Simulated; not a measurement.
# MgCdF4: the cell at several levels of theory, part 3 of 3

The system is MgCdF4 built on the fluorite host prototype, a generated structure that needn't be the ground state.

Plane waves. The steps go on from the part before.

## Step 4: Relaxation with PBEsol

Start: the result of step 2.

input.yaml reads:

```yaml
crystal:
  lattice:
    - [3.6943121912, 0.0, 0.0]
    - [0.0, 3.6943121912, 0.0]
    - [0.0, 0.0, 5.3283780069]
  atoms:
    - { symbol: Cd, position: [0.0, 0.0, 0.0] }
    - { symbol: F, position: [0.0, 0.5, 0.73147862] }
    - { symbol: F, position: [0.0, 0.5, 0.26852138] }
    - { symbol: Mg, position: [0.5, 0.5, 0.5] }
    - { symbol: F, position: [0.5, 0.0, 0.26852138] }
    - { symbol: F, position: [0.5, 0.0, 0.73147862] }
kpoints:
  mp_grid: { grid: [6, 6, 4] }
hamiltonian:
  xc: pbesol
scf:
  occupations: { method: fermi_dirac, width: 0.02 }
relax:
  f_tol: 0.005
  cell: {}
```

On the command line:

```sh
dft run input.yaml --threads 4 --pin off --max-ram 6451MiB --backend cpu --events-out ev --progress --plain --runs-dir out
```

Output:

```text
Warning: RAYON_NUM_THREADS=4 ignored (pool sized by the plan → 4); use --threads N
Engine: dft, x86_64-unknown-linux-gnu
Pseudopotentials: kind: paw
Pseudopotential: Cd, paw, valence charge 20, recommended cutoff 420 eV (normal), Cd.paw
Pseudopotential: F, paw, valence charge 7, recommended cutoff 420 eV (normal), F.paw
Pseudopotential: Mg, paw, valence charge 10, recommended cutoff 420 eV (normal), Mg.paw
Functional definition: PBEsol
  exchange = pbesol_x
  correlation = pbesol_c
Crystal: 6 atoms, lattice volume = 72.721 Å³
Basis set: ecut = 420 eV, 1433 PW (Γ), exchange–correlation on 50×50×72 points (8 copies of the dense FFT grid, shifted against one another)
Bands: 35, of which v1, the nominal top of the filled ones, is band 29 counted from 1 (28 counted from 0)
Symmetry: 16 space group operations
Space group: P4/mmm (ITA 123), of the structure as read, at distance tolerance 4.2e-5 Å
k-points: 30 of 144
Non-local potential: Cd, projectors of the file, l = 0: 3, l = 1: 2, l = 2: 2, l = 3: 1
Non-local potential: F, projectors of the file, l = 0: 2, l = 1: 2, l = 2: 1
Non-local potential: Mg, projectors of the file, l = 0: 3, l = 1: 2, l = 2: 1
PAW form: soft (Blöchl's): semilocal exchange-correlation on the pseudo side does not see the compensation charge
PAW frozen core: Cd, regenerated for the run's functional, and the local potential with it (the file was generated under x = pbe(κ = 0.804, μ = 0.2195149727645171), c = pbe(β = 0.06672455060314922))
PAW frozen core: F, regenerated for the run's functional, and the local potential with it (the file was generated under x = pbe(κ = 0.804, μ = 0.2195149727645171), c = pbe(β = 0.06672455060314922))
PAW frozen core: Mg, regenerated for the run's functional, and the local potential with it (the file was generated under x = pbe(κ = 0.804, μ = 0.2195149727645171), c = pbe(β = 0.06672455060314922))
PAW one-centre angular grid: Cd, 590 points (default); XC on 64 Gauss nodes
PAW one-centre angular grid: F, 110 points (default); XC on 64 Gauss nodes
PAW one-centre angular grid: Mg, 110 points (default); XC on 64 Gauss nodes
Initial density: superposition of atomic densities (neutral atoms: chi_scale 0, normalization atom), corrected by the library's trained network
Initial wavefunctions: pseudopotential atomic-orbital guess
Functional: x = pbesol(κ = 0.804, μ = 0.12345679012345678), c = pbesol(β = 0.046)
SCF iter   1: F=—  HF=-13303.216025 eV  |F-HF|=—  |Δ(HF+E_count)|=         —  Δρ=1.62e-2  dr2=1.24e-1  ethr=1.77e-3  ⟨swp⟩=5.9  Hψ=3958  notcnv=0
preconditioner: auto → Resta (q_TF=auto, 2.627 Å⁻¹)  ε∞=3.9  [insulator: Δε(μ)=3.459 eV  Ē_g=16.443 eV  σ=0.020 eV  W_gap=1.00  n_scr=20 (ndim 8)  ℏωp=28.2 eV  f_vac=0.117  D(μ)=0.00/eV (n_scr^D=0)  ε∞_Penn≈3.9]
SCF iter   2: F=—  HF=-13303.179443 eV  |F-HF|=—  |Δ(HF+E_count)|=   3.66e-2  Δρ=2.65e-3  dr2=2.17e-3  ethr=2.14e-4  ⟨swp⟩=2.0  Hψ=2045  notcnv=0  defer=48
SCF iter   3: F=—  HF=-13303.179263 eV  |F-HF|=—  |Δ(HF+E_count)|=   1.80e-4  Δρ=1.13e-3  dr2=6.74e-4  ethr=3.74e-6  ⟨swp⟩=2.0  Hψ=1744  notcnv=0  defer=48
SCF iter   4: F=—  HF=-13303.179334 eV  |F-HF|=—  |Δ(HF+E_count)|=   7.08e-5  Δρ=6.14e-4  dr2=2.09e-4  ethr=1.16e-6  ⟨swp⟩=1.0  Hψ=1002  notcnv=0  defer=48
SCF iter   5: F=—  HF=-13303.179318 eV  |F-HF|=—  |Δ(HF+E_count)|=   1.61e-5  Δρ=1.39e-4  dr2=1.40e-5  ethr=3.61e-7  ⟨swp⟩=2.9  Hψ=1980  notcnv=0  defer=48
SCF iter   6: F=—  HF=-13303.179148 eV  |F-HF|=—  |Δ(HF+E_count)|=   1.70e-4  Δρ=2.58e-5  dr2=6.73e-7  ethr=2.41e-8  ⟨swp⟩=2.0  Hψ=1479  notcnv=0  defer=48
SCF iter   7: F=-13303.179149 eV  HF=-13303.179149 eV  |F-HF|=1.15e-7  |Δ(HF+E_count)|=   9.20e-7  Δρ=8.12e-6  dr2=3.74e-8  ethr=1.72e-10  ⟨swp⟩=4.1  Hψ=3546  notcnv=0
SCF 1 converged in 7 iterations: F = -13303.179149 eV  dr2 = 3.74e-8
relax step   1: F+E_penalty+E_count = -13303.17914918 eV  Δ(F+E_penalty+E_count) = +0.000e0 eV  max|allowed force component| = 9.007e-2 eV/Å  Δτ_max = 0.0000 Å  P = -4.567 GPa  Ω = 72.721 Å³  (7 SCF iters, dr2 threshold 1.00e-7 eV, accepted)
Crystal: 6 atoms, lattice volume = 70.368 Å³
Basis set: ecut = 420 eV, 1377 PW (Γ), exchange–correlation on 50×50×72 points (8 copies of the dense FFT grid, shifted against one another)
Initial density: handed on by an earlier stage of this run
Initial wavefunctions: those handed on with the density
iter 1 solved again at ethr=2.72e-5 eV; its pass at ethr=3.10e-3 eV (dr2=1.58e-2 eV) is discarded
SCF iter   1: F=—  HF=-13303.237028 eV  |F-HF|=—  |Δ(HF+E_count)|=         —  Δρ=4.36e-3  dr2=1.55e-2  ethr=2.72e-5  ⟨swp⟩=2.4  Hψ=4824  notcnv=0
preconditioner: auto → Resta (q_TF=auto, 2.642 Å⁻¹)  ε∞=3.9  [insulator: Δε(μ)=3.786 eV  Ē_g=16.854 eV  σ=0.020 eV  W_gap=1.00  n_scr=20 (ndim 8)  ℏωp=28.7 eV  f_vac=0.108  D(μ)=0.00/eV (n_scr^D=0)  ε∞_Penn≈3.9]
SCF iter   2: F=—  HF=-13303.231712 eV  |F-HF|=—  |Δ(HF+E_count)|=   5.32e-3  Δρ=2.21e-3  dr2=3.01e-3  ethr=2.68e-5  ⟨swp⟩=2.0  Hψ=1738  notcnv=0
SCF iter   3: F=—  HF=-13303.230588 eV  |F-HF|=—  |Δ(HF+E_count)|=   1.12e-3  Δρ=7.62e-4  dr2=5.06e-4  ethr=5.19e-6  ⟨swp⟩=2.0  Hψ=1700  notcnv=0
SCF iter   4: F=—  HF=-13303.230382 eV  |F-HF|=—  |Δ(HF+E_count)|=   2.06e-4  Δρ=3.03e-4  dr2=5.94e-5  ethr=8.72e-7  ⟨swp⟩=2.1  Hψ=1533  notcnv=0
SCF iter   5: F=—  HF=-13303.230394 eV  |F-HF|=—  |Δ(HF+E_count)|=   1.11e-5  Δρ=1.10e-4  dr2=7.59e-6  ethr=1.02e-7  ⟨swp⟩=2.0  Hψ=1724  notcnv=0
SCF iter   6: F=-13303.230407 eV  HF=-13303.230405 eV  |F-HF|=1.37e-6  |Δ(HF+E_count)|=   1.17e-5  Δρ=2.73e-5  dr2=5.55e-7  ethr=1.03e-9  ⟨swp⟩=3.1  Hψ=4114  notcnv=0
SCF 2 converged in 6 iterations: F = -13303.230407 eV  dr2 = 5.55e-7
relax step   2: F+E_penalty+E_count = -13303.23040669 eV  Δ(F+E_penalty+E_count) = -5.126e-2 eV  max|allowed force component| = 1.251e-1 eV/Å  Δτ_max = 0.0146 Å  P = -0.892 GPa  Ω = 70.368 Å³  energy of the carried Pulay correction = +1.111e-2 eV  (6 SCF iters, dr2 threshold 6.00e-7 eV, accepted)
Crystal: 6 atoms, lattice volume = 69.642 Å³
iter 1 solved again at ethr=4.87e-6 eV; its pass at ethr=3.10e-3 eV (dr2=2.83e-3 eV) is discarded
SCF iter   1: F=—  HF=-13303.239873 eV  |F-HF|=—  |Δ(HF+E_count)|=         —  Δρ=2.13e-3  dr2=2.81e-3  ethr=4.87e-6  ⟨swp⟩=2.2  Hψ=4745  notcnv=0
preconditioner: auto → Resta (q_TF=auto, 2.646 Å⁻¹)  ε∞=3.9  [insulator: Δε(μ)=3.808 eV  Ē_g=16.928 eV  σ=0.020 eV  W_gap=1.00  n_scr=20 (ndim 8)  ℏωp=28.8 eV  f_vac=0.110  D(μ)=0.00/eV (n_scr^D=0)  ε∞_Penn≈3.9]
SCF iter   2: F=—  HF=-13303.239012 eV  |F-HF|=—  |Δ(HF+E_count)|=   8.61e-4  Δρ=1.08e-3  dr2=6.04e-4  ethr=4.84e-6  ⟨swp⟩=2.2  Hψ=1535  notcnv=0
SCF iter   3: F=—  HF=-13303.238816 eV  |F-HF|=—  |Δ(HF+E_count)|=   1.96e-4  Δρ=3.22e-4  dr2=6.91e-5  ethr=1.04e-6  ⟨swp⟩=2.0  Hψ=1427  notcnv=0
SCF iter   4: F=—  HF=-13303.238705 eV  |F-HF|=—  |Δ(HF+E_count)|=   1.11e-4  Δρ=1.03e-4  dr2=8.71e-6  ethr=1.19e-7  ⟨swp⟩=2.0  Hψ=1445  notcnv=0
SCF iter   5: F=—  HF=-13303.238709 eV  |F-HF|=—  |Δ(HF+E_count)|=   3.08e-6  Δρ=4.10e-5  dr2=1.05e-6  ethr=1.50e-8  ⟨swp⟩=2.0  Hψ=1580  notcnv=0
SCF iter   6: F=-13303.238710 eV  HF=-13303.238710 eV  |F-HF|=1.95e-7  |Δ(HF+E_count)|=   1.02e-6  Δρ=1.18e-5  dr2=9.23e-8  ethr=1.03e-9  ⟨swp⟩=4.0  Hψ=3506  notcnv=0
SCF 3 converged in 6 iterations: F = -13303.238710 eV  dr2 = 9.23e-8
relax step   3: F+E_penalty+E_count = -13303.23870979 eV  Δ(F+E_penalty+E_count) = -8.303e-3 eV  max|allowed force component| = 1.698e-2 eV/Å  Δτ_max = 0.0132 Å  P = +0.087 GPa  Ω = 69.642 Å³  energy of the carried Pulay correction = +1.461e-2 eV  (6 SCF iters, dr2 threshold 6.00e-7 eV, accepted)
Crystal: 6 atoms, lattice volume = 69.703 Å³
iter 1 solved again at ethr=4.34e-8 eV; its pass at ethr=3.10e-3 eV (dr2=2.52e-5 eV) is discarded
SCF iter   1: F=—  HF=-13303.238581 eV  |F-HF|=—  |Δ(HF+E_count)|=         —  Δρ=2.20e-4  dr2=2.42e-5  ethr=4.34e-8  ⟨swp⟩=2.3  Hψ=4704  notcnv=0
preconditioner: auto → Resta (q_TF=auto, 2.646 Å⁻¹)  ε∞=3.9  [insulator: Δε(μ)=3.831 eV  Ē_g=16.926 eV  σ=0.020 eV  W_gap=1.00  n_scr=20 (ndim 8)  ℏωp=28.8 eV  f_vac=0.110  D(μ)=0.00/eV (n_scr^D=0)  ε∞_Penn≈3.9]
SCF iter   2: F=—  HF=-13303.238489 eV  |F-HF|=—  |Δ(HF+E_count)|=   9.22e-5  Δρ=1.14e-4  dr2=5.32e-6  ethr=4.17e-8  ⟨swp⟩=2.0  Hψ=1399  notcnv=0
SCF iter   3: F=—  HF=-13303.238487 eV  |F-HF|=—  |Δ(HF+E_count)|=   1.63e-6  Δρ=3.29e-5  dr2=5.96e-7  ethr=9.18e-9  ⟨swp⟩=2.0  Hψ=1415  notcnv=0
SCF iter   4: F=-13303.238487 eV  HF=-13303.238487 eV  |F-HF|=9.48e-10  |Δ(HF+E_count)|=   1.44e-7  Δρ=8.73e-6  dr2=4.88e-8  ethr=1.62e-10  ⟨swp⟩=4.1  Hψ=3544  notcnv=0
SCF 4 converged in 4 iterations: F = -13303.238487 eV  dr2 = 4.88e-8
relax step   4: F+E_penalty+E_count = -13303.23848701 eV  Δ(F+E_penalty+E_count) = +2.228e-4 eV  max|allowed force component| = 1.405e-3 eV/Å  Δτ_max = 0.0013 Å  P = -0.001 GPa  Ω = 69.703 Å³  energy of the carried Pulay correction = +1.432e-2 eV  (4 SCF iters, dr2 threshold 9.41e-8 eV, accepted)
Initial wavefunctions: pseudopotential atomic-orbital guess (no wavefunctions were taken with the density)
iter 1 solved again at ethr=6.86e-8 eV; its pass at ethr=3.10e-3 eV (dr2=3.98e-5 eV) is discarded
SCF iter   1: F=—  HF=-13303.227877 eV  |F-HF|=—  |Δ(HF+E_count)|=         —  Δρ=4.36e-4  dr2=1.93e-5  ethr=6.86e-8  ⟨swp⟩=3.4  Hψ=6760  notcnv=0
preconditioner: auto → Resta (q_TF=auto, 2.646 Å⁻¹)  ε∞=3.9  [insulator: Δε(μ)=3.829 eV  Ē_g=16.926 eV  σ=0.020 eV  W_gap=1.00  n_scr=20 (ndim 8)  ℏωp=28.8 eV  f_vac=0.110  D(μ)=0.00/eV (n_scr^D=0)  ε∞_Penn≈3.9]
SCF iter   2: F=—  HF=-13303.227798 eV  |F-HF|=—  |Δ(HF+E_count)|=   7.93e-5  Δρ=1.88e-4  dr2=4.60e-6  ethr=3.32e-8  ⟨swp⟩=2.0  Hψ=1680  notcnv=0
SCF iter   3: F=—  HF=-13303.227794 eV  |F-HF|=—  |Δ(HF+E_count)|=   3.43e-6  Δρ=7.56e-5  dr2=5.24e-7  ethr=7.92e-9  ⟨swp⟩=1.6  Hψ=1098  notcnv=0
SCF iter   4: F=—  HF=-13303.227795 eV  |F-HF|=—  |Δ(HF+E_count)|=   5.71e-7  Δρ=2.14e-6  dr2=1.75e-9  ethr=9.03e-10  ⟨swp⟩=2.0  Hψ=1680  notcnv=0
SCF iter   5: F=—  HF=-13303.227795 eV  |F-HF|=—  |Δ(HF+E_count)|=  7.17e-10  Δρ=7.61e-7  dr2=3.01e-10  ethr=3.02e-12  ⟨swp⟩=2.0  Hψ=1815  notcnv=0
SCF iter   6: F=-13303.227795 eV  HF=-13303.227795 eV  |F-HF|=1.46e-11  |Δ(HF+E_count)|=  6.55e-11  Δρ=1.62e-7  dr2=1.99e-11  ethr=1.00e-12  ⟨swp⟩=4.0  Hψ=3543  notcnv=0
SCF 5 converged in 6 iterations: F = -13303.227795 eV  dr2 = 1.99e-11
relax step   5: F+E_penalty+E_count = -13303.22779486 eV  Δ(F+E_penalty+E_count) = +1.069e-2 eV  max|allowed force component| = 1.862e-3 eV/Å  Δτ_max = 0.0000 Å  P = -0.341 GPa  Ω = 69.703 Å³  stress off target by 3.93e-1 GPa  SCF on the basis re-selected at this cell (its energy is not comparable with the rows above)  (6 SCF iters)
basis re-selected at this cell: Δ(F+E_penalty+E_count) = +1.069e-2 eV, ΔP = -0.340 GPa vs the last step (what re-selecting the basis moved, of the pressure what is left beyond the Pulay correction that the steps carried, after the strain that the cell walked since its last selection, with what the two solves' SCF thresholds leave and, on support functions, any second-order correction that the steps lacked; it is no measure of the basis error at this ecutwfc). This SCF's stress stands 3.93e-1 GPa from its target on what of the cell is left free (relax.cell.stress_tol is 5.00e-2 GPa) and its largest allowed force component is 1.86e-3 eV/Å (relax.f_tol is 5.00e-3 eV/Å): not within both, so this SCF does not close the relaxation
Crystal: 6 atoms, lattice volume = 69.499 Å³
Basis set: ecut = 420 eV, 1345 PW (Γ), exchange–correlation on 50×50×72 points (8 copies of the dense FFT grid, shifted against one another)
iter 1 solved again at ethr=2.51e-7 eV; its pass at ethr=3.10e-3 eV (dr2=1.46e-4 eV) is discarded
SCF iter   1: F=—  HF=-13303.229113 eV  |F-HF|=—  |Δ(HF+E_count)|=         —  Δρ=3.28e-4  dr2=1.14e-4  ethr=2.51e-7  ⟨swp⟩=2.0  Hψ=4704  notcnv=0
preconditioner: auto → Resta (q_TF=auto, 2.647 Å⁻¹)  ε∞=3.9  [insulator: Δε(μ)=3.836 eV  Ē_g=16.951 eV  σ=0.020 eV  W_gap=1.00  n_scr=20 (ndim 8)  ℏωp=28.9 eV  f_vac=0.110  D(μ)=0.00/eV (n_scr^D=0)  ε∞_Penn≈3.9]
SCF iter   2: F=—  HF=-13303.228993 eV  |F-HF|=—  |Δ(HF+E_count)|=   1.20e-4  Δρ=1.76e-4  dr2=2.32e-5  ethr=1.97e-7  ⟨swp⟩=2.0  Hψ=1533  notcnv=0
SCF iter   3: F=—  HF=-13303.228985 eV  |F-HF|=—  |Δ(HF+E_count)|=   8.25e-6  Δρ=6.36e-5  dr2=4.05e-6  ethr=3.99e-8  ⟨swp⟩=2.7  Hψ=1587  notcnv=0
SCF iter   4: F=—  HF=-13303.228984 eV  |F-HF|=—  |Δ(HF+E_count)|=   7.46e-7  Δρ=2.46e-5  dr2=4.26e-7  ethr=6.98e-9  ⟨swp⟩=2.0  Hψ=1470  notcnv=0
SCF iter   5: F=-13303.228984 eV  HF=-13303.228984 eV  |F-HF|=8.87e-8  |Δ(HF+E_count)|=   1.06e-7  Δρ=9.42e-6  dr2=6.18e-8  ethr=6.66e-10  ⟨swp⟩=4.0  Hψ=3340  notcnv=0
SCF 6 converged in 5 iterations: F = -13303.228984 eV  dr2 = 6.18e-8
relax step   6: F+E_penalty+E_count = -13303.22898396 eV  Δ(F+E_penalty+E_count) = -1.189e-3 eV  max|allowed force component| = 2.416e-4 eV/Å  Δτ_max = 0.0005 Å  P = -0.008 GPa  Ω = 69.499 Å³  energy of the carried Pulay correction = +9.623e-4 eV  (5 SCF iters, dr2 threshold 3.86e-7 eV, accepted)
iter 1 solved again at ethr=7.35e-8 eV; its pass at ethr=3.10e-3 eV (dr2=4.26e-5 eV) is discarded
SCF iter   1: F=—  HF=-13303.227876 eV  |F-HF|=—  |Δ(HF+E_count)|=         —  Δρ=4.96e-5  dr2=3.07e-7  ethr=7.35e-8  ⟨swp⟩=3.3  Hψ=6770  notcnv=0
preconditioner: auto → Resta (q_TF=auto, 2.647 Å⁻¹)  ε∞=3.9  [insulator: Δε(μ)=3.840 eV  Ē_g=16.951 eV  σ=0.020 eV  W_gap=1.00  n_scr=20 (ndim 8)  ℏωp=28.9 eV  f_vac=0.110  D(μ)=0.00/eV (n_scr^D=0)  ε∞_Penn≈3.9]
SCF iter   2: F=—  HF=-13303.227781 eV  |F-HF|=—  |Δ(HF+E_count)|=   9.47e-5  Δρ=2.20e-5  dr2=9.61e-8  ethr=5.29e-10  ⟨swp⟩=2.4  Hψ=1907  notcnv=0
SCF iter   3: F=—  HF=-13303.227781 eV  |F-HF|=—  |Δ(HF+E_count)|=   6.72e-8  Δρ=8.44e-6  dr2=1.71e-8  ethr=1.66e-10  ⟨swp⟩=2.2  Hψ=1297  notcnv=0
SCF iter   4: F=—  HF=-13303.227781 eV  |F-HF|=—  |Δ(HF+E_count)|=   2.52e-8  Δρ=1.42e-6  dr2=1.92e-9  ethr=2.95e-11  ⟨swp⟩=2.0  Hψ=1510  notcnv=0
SCF iter   5: F=-13303.227781 eV  HF=-13303.227781 eV  |F-HF|=1.13e-10  |Δ(HF+E_count)|=   5.17e-9  Δρ=3.90e-7  dr2=4.02e-11  ethr=1.00e-12  ⟨swp⟩=3.2  Hψ=4430  notcnv=0
SCF 7 converged in 5 iterations: F = -13303.227781 eV  dr2 = 4.02e-11
relax step   7: F+E_penalty+E_count = -13303.22778129 eV  Δ(F+E_penalty+E_count) = +1.203e-3 eV  max|allowed force component| = 1.589e-4 eV/Å  Δτ_max = 0.0000 Å  P = -0.025 GPa  Ω = 69.499 Å³  stress off target by 3.06e-2 GPa  SCF on the basis re-selected at this cell (its energy is not comparable with the rows above)  (5 SCF iters)
basis re-selected at this cell: Δ(F+E_penalty+E_count) = +1.203e-3 eV, ΔP = -0.018 GPa vs the last step (what re-selecting the basis moved, of the pressure what is left beyond the Pulay correction that the steps carried, after the strain that the cell walked since its last selection, with what the two solves' SCF thresholds leave and, on support functions, any second-order correction that the steps lacked; it is no measure of the basis error at this ecutwfc). This SCF's stress stands 3.06e-2 GPa from its target on what of the cell is left free (relax.cell.stress_tol is 5.00e-2 GPa) and its largest allowed force component is 1.59e-4 eV/Å (relax.f_tol is 5.00e-3 eV/Å): within both
SCF converged after 5 iterations
Free energy (F): -13303.227781 eV
Harris-Foulkes:  -13303.227781 eV  (|F-HF|=1.13e-10)
Internal energy: -13303.227781 eV  (E = F + TS)
E sigma→0 (E₀):  -13303.227781 eV
Fermi energy:    7.476901 eV
--- Per-component energies (eV) ---
  E_band       = -869.179927
  E_kinetic    = 1409.353879
  E_local      = -6774.857470  (includes V_loc(G=0)·N_el)
  E_nonlocal   = 431.260325
  E_hartree    = 2783.037321
  E_xc         = -518.693590
  E_vxc        = -664.023694  (∫ρ·V_xc dr)
  E_paw        = -5074.192184  (= ΣΔE_a)
  E_vpaw       = -836.995509  (= ΣTr[D̂ρ^β])
  E_aug_tail   = 0.008132  (compensation charges beyond the density's cutoff)
  E_ewald      = -5559.714789
  E_core_change = 0.570593  (= ΣΔE_core)
  E_smearing   = -0.000000  (= −TS)
  E_closure    = -0.000000  (closes the sum)
  Σ components = -13303.227781   (vs F -13303.227781, Δ=0.00e0)
--- Forces (eV/Å), atoms counted from 1 ---
  atom   1  Cd     0.00000000     0.00000000     0.00000000
  atom   2  F     -0.00000000     0.00000000     0.00015894
  atom   3  F      0.00000000    -0.00000000    -0.00015894
  atom   4  Mg     0.00000000    -0.00000000     0.00000000
  atom   5  F     -0.00000000     0.00000000    -0.00015894
  atom   6  F      0.00000000    -0.00000000     0.00015894
  max |Σ_I F_I| component: 1.73e-18 eV/Å
--- Stress (GPa, compression-positive) ---
       -0.022613      -0.000000      -0.000000
       -0.000000      -0.022613      -0.000000
       -0.000000      -0.000000      -0.030563
  P = ⅓ Tr σ = -0.0253 GPa (-0.253 kbar)
--- Relaxed structure (5 steps of the walk, 5 accepted, 2 SCFs on fresh bases) ---
  F+E_penalty+E_count = -13303.22778129 eV   max|allowed force component| = 1.589e-4 eV/Å   (the final SCF, on the basis selected at the relaxed cell)
  cell:  # Å, volume = 69.4987 Å³
    - [3.6391338289169592, 7.244508689821255e-34, 2.1308262432507966e-35]
    - [7.244508689821255e-34, 3.6391338289169592, 2.130737849947428e-35]
    - [9.219737936883452e-35, 3.073204458782197e-35, 5.2478419179452604]
  atoms:
    - { symbol: Cd, position: [2.165339293875203e-33, -4.301933025848314e-36, 5.595616471793408e-20] }
    - { symbol: F, position: [-5.118263588822876e-34, 0.5, 0.7319130096963588] }
    - { symbol: F, position: [-4.987930350935357e-34, 0.5, 0.2680869903036412] }
    - { symbol: Mg, position: [0.5, 0.5, 0.5] }
    - { symbol: F, position: [0.5, -5.065589775998872e-36, 0.2680869903036412] }
    - { symbol: F, position: [0.5, -6.694724176320143e-36, 0.7319130096963588] }
```

Run time: 4 s. Hardware: 4 threads of Intel Xeon 6975P-C (Granite Rapids), shared host; peak memory 0.44 GiB.

The steps:

```csv
step,energy change (meV/atom),largest force (eV/Å),pressure (GPa),volume (Å³/atom)
1,0.0,0.0901,-4.57,12.120
2,-8.5,0.1251,-0.89,11.728
3,-9.9,0.0170,0.09,11.607
4,-9.9,0.0014,0.00,11.617
5,-8.1,0.0019,-0.34,11.617
6,-8.3,0.0002,-0.01,11.583
7,-8.1,0.0002,-0.03,11.583
```

Steps 5, 7 solve the same cell on a plane-wave basis chosen anew, so the energy can jump there without a move.

The table lists every geometry solved, with passes on a fresh basis, whose energies don't compare exactly with the rows above.

|  | before | after | change |
| --- | --- | --- | --- |
| a (Å) | 3.694 | 3.639 | -1.49 % |
| c (Å) | 5.328 | 5.248 | -1.51 % |
| volume (Å³/atom) | 12.120 | 11.583 | -4.43 % |
| shortest distance (Å) | 2.221 | 2.189 | -1.44 % |
| space group | P4/mmm | P4/mmm | same |

## Step 5: The cells side by side

This closing draws on all 3 parts.

```
 level  a (Å)  c (Å)  volume (Å³/atom)  space group  SCF geometries
   PBE  3.694  5.328            12.120       P4/mmm              11
r2SCAN  3.634  5.248            11.550       P4/mmm               6
PBEsol  3.639  5.248            11.583       P4/mmm               7
```

In words: From the start to the first minimum the volume moved by +15.5 %. r2SCAN gives the smallest cell and PBE the largest; they differ by 4.9 % in volume, a mean of 1.6 % in length. The meshes differ: PBE 6×6×6, r2SCAN 6×6×4, PBEsol 6×6×4.
